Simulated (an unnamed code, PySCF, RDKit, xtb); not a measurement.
# C2H8B2Ca: from the formula to a structure, part 3 of 3

Given the formula C2H8B2Ca and nothing else, which arrangement of the atoms is the most stable in the gas at 1000 K, and what are its properties?

xtb, the unnamed code and PySCF; isolated molecules. The steps go on from the part before.

## 18. The cation at the same geometry (PBE0/def2-TZVPD)

Input file input.yaml:

```yaml
crystal:
  periodic: [false, false, false]
  atoms:
    - {symbol: C, position_ang: [-0.311359, 0.280953, 0.376921]}
    - {symbol: C, position_ang: [1.137658, 0.116491, -0.019021]}
    - {symbol: B, position_ang: [0.223296, 0.838663, -1.140562]}
    - {symbol: B, position_ang: [-0.875194, 1.587419, 0.791919]}
    - {symbol: Ca, position_ang: [1.842296, 2.704820, -0.082626]}
    - {symbol: H, position_ang: [0.266354, 2.033765, -1.406972]}
    - {symbol: H, position_ang: [-0.135571, 0.199984, -2.082521]}
    - {symbol: H, position_ang: [-0.951292, -0.593372, 0.286656]}
    - {symbol: H, position_ang: [-2.035735, 1.821294, 0.942340]}
    - {symbol: H, position_ang: [-0.139616, 2.549501, 1.041170]}
    - {symbol: H, position_ang: [1.870593, 0.514847, 0.707492]}
    - {symbol: H, position_ang: [1.458836, -0.890285, -0.278658]}
    - {symbol: H, position_ang: [3.416531, 3.946640, -0.128781]}
basis:
  gaussian: {orbitals: def2-TZVPD}
total_charge: 1
magnetization: {spin_polarized: true, initial_magnetization: 1}
hamiltonian: {xc: {name: PBE0}}
```

Launch:

```sh
$ dft run input.yaml --threads 2 --pin off --max-ram 4350MiB --events-out events.jsonl --progress --plain --runs-dir runs
```

What it wrote (excerpt; [...] marks lines left out):

```text
Warning: RAYON_NUM_THREADS=2 ignored (pool sized by the plan → 2); use --threads N
Functional definition: PBE0
  name "PBE0"
[...]
1485 factors; their error is unknown
[...]
mean field -21977.74039550 eV, -807.6670624872 hartree, gradient 5.6e-5 eV, S^2 0.759887; 3 other end points of the search recorded, 0 dependent functions left out
reference -21977.74045043 eV, -807.6670645059 hartree; 25, 24 occupied and 231, 232 virtual orbitals, 1485 factors
Total energy: -21977.74045043 eV, -807.6670645059 hartree
```

Wall time 28 s (2 threads of Arm Neoverse V2, shared host); peak memory 0.95 GiB.

Difference from the parent: 8.50 eV.

## 19. The anion at the same geometry (PBE0/def2-TZVPD)

Changes to input.yaml since step 18:

```diff
@@ -17,5 +17,11 @@
 basis:
-  gaussian: {orbitals: def2-TZVPD}
-total_charge: 1
-magnetization: {spin_polarized: true, initial_magnetization: 1}
-hamiltonian: {xc: {name: PBE0}}
+  gaussian:
+    orbitals: def2-TZVPD
+total_charge: -1
+scf:
+  lower_state_search: off
+hamiltonian:
+  xc: {name: PBE0}
+magnetization:
+  spin_polarized: true
+  initial_magnetization: 1
```

Launch:

```sh
$ dft run input.yaml --threads 2 --pin off --max-ram 4350MiB --events-out events.jsonl --progress --plain --runs-dir runs
```

What it wrote (excerpt; [...] marks lines left out):

```text
Warning: RAYON_NUM_THREADS=2 ignored (pool sized by the plan → 2); use --threads N
Functional definition: PBE0
  name "PBE0"
[...]
1485 factors; their error is unknown
[...]
mean field -21986.49550367 eV, -807.9888067778 hartree, gradient 3.1e-6 eV, S^2 0.750876; 0 other end points of the search recorded, 0 dependent functions left out
reference -21986.49555585 eV, -807.9888086955 hartree; 26, 25 occupied and 230, 231 virtual orbitals, 1485 factors
Total energy: -21986.49555585 eV, -807.9888086955 hartree
Checks for a lower state left out: stability, starts, cluster_reference, orbital_swaps, neighbouring_geometries, increment
```

Run time: 12 s. Hardware: 2 threads of Arm Neoverse V2, shared host; peak memory 0.87 GiB.

Parent less the species with the added electron: 0.25 eV.

## 20. The triplet at the same geometry (PBE0/def2-TZVPD)

Changes to input.yaml since step 19:

```diff
@@ -17,11 +17,4 @@
 basis:
-  gaussian:
-    orbitals: def2-TZVPD
-total_charge: -1
-scf:
-  lower_state_search: off
-hamiltonian:
-  xc: {name: PBE0}
-magnetization:
-  spin_polarized: true
-  initial_magnetization: 1
+  gaussian: {orbitals: def2-TZVPD}
+magnetization: {spin_polarized: true, initial_magnetization: 2}
+hamiltonian: {xc: pbe0}
```

Launch:

```sh
$ dft run input.yaml --threads 2 --pin off --max-ram 4350MiB --events-out events.jsonl --progress --plain --runs-dir runs
```

What it wrote (excerpt; [...] marks lines left out):

```text
Warning: RAYON_NUM_THREADS=2 ignored (pool sized by the plan → 2); use --threads N
Functional definition: PBE0
  name "PBE0"
[...]
1485 factors; their error is unknown
[...]
mean field -21982.63852525 eV, -807.8470654355 hartree, gradient 2.0e-5 eV, S^2 2.001090; 7 other end points of the search recorded, 0 dependent functions left out
reference -21982.63858383 eV, -807.8470675882 hartree; 26, 24 occupied and 230, 232 virtual orbitals, 1485 factors
Total energy: -21982.63858383 eV, -807.8470675882 hartree
```

It took 30 s on 2 threads of Arm Neoverse V2, shared host; peak memory 0.98 GiB.

It lies 3.60 eV above the singlet.

## 21. Outcome

What follows sums up all 3 parts.

```
                                               quantity                                                                                value
                                 lowest structure found                              [H]1[BH]2[CH]3[CH]4[H][CaH]125[H][BH]435 ‡, singlet, C1
                                          next finalist               [CH3][B]12[CH2][H][Ca]13[H][BH]23 ‡, singlet, 5.9 kcal/mol higher in G
              share at equilibrium, among the finalists                                                                               94.8 %
                                                 funnel  92 starts, 58 minima at GFN2-xTB, 20 screening runs, 5 rescued, 5 relaxed, 3 ranked
harmonic wavenumbers, lowest and highest (B3LYP/6-31G*)                                                                    122 and 3179 cm⁻¹
                    rotational constants, same geometry                                                        0.2089, 0.07905, 0.06835 cm⁻¹
                        dipole moment (PBE0/def2-TZVPD)                                                                               1.03 D
                          HOMO energy (PBE0/def2-TZVPD)                                                                             -6.42 eV
                          LUMO energy (PBE0/def2-TZVPD)                                                                             -1.54 eV
                        HOMO–LUMO gap (PBE0/def2-TZVPD)                                                                              4.88 eV
             lowest excitation (TD-CAM-B3LYP/def2-SVPD)                                                                  3.88 eV (f = 0.003)
           strongest of the states computed, same level                                                                  5.66 eV (f = 0.102)
    lowest triplet excitation, same level, Tamm-Dancoff                                                                              3.46 eV
                             vertical ionisation energy                                                                              8.50 eV
                             vertical electron affinity                                                                              0.25 eV
                          vertical triplet less singlet                                                                             +3.60 eV
```

In words: The search ends on `[H]1[BH]2[CH]3[CH]4[H][CaH]125[H][BH]435` ‡. Among the finalists first place is clear (5.9 kcal/mol); structures outside the list aren't covered. B3LYP/6-31G* and MP2/def2-SVP already put its bonding pattern lowest among the structures in one piece; HF/def2-SVP favours the triplet [CH3][B]12[BH]3[H][Ca]314[H][CH2]24 ‡. 4 minima inside the window were never screened. Lowest found is not proven lowest: the search is finite, and each finalist counts with one conformer. Patterns outside the rules of the enumeration were met only by chance. Bonds to the alkali or alkaline-earth atom are largely ionic, and its place along soft bends is ill-defined. The lowest isomer need not be the one that is made and kept in a bottle, which depends on barriers.

‡ marks the bonded skeleton alone, with all bonds drawn single: no Lewis structure was assigned that passes a check against the bond lengths.
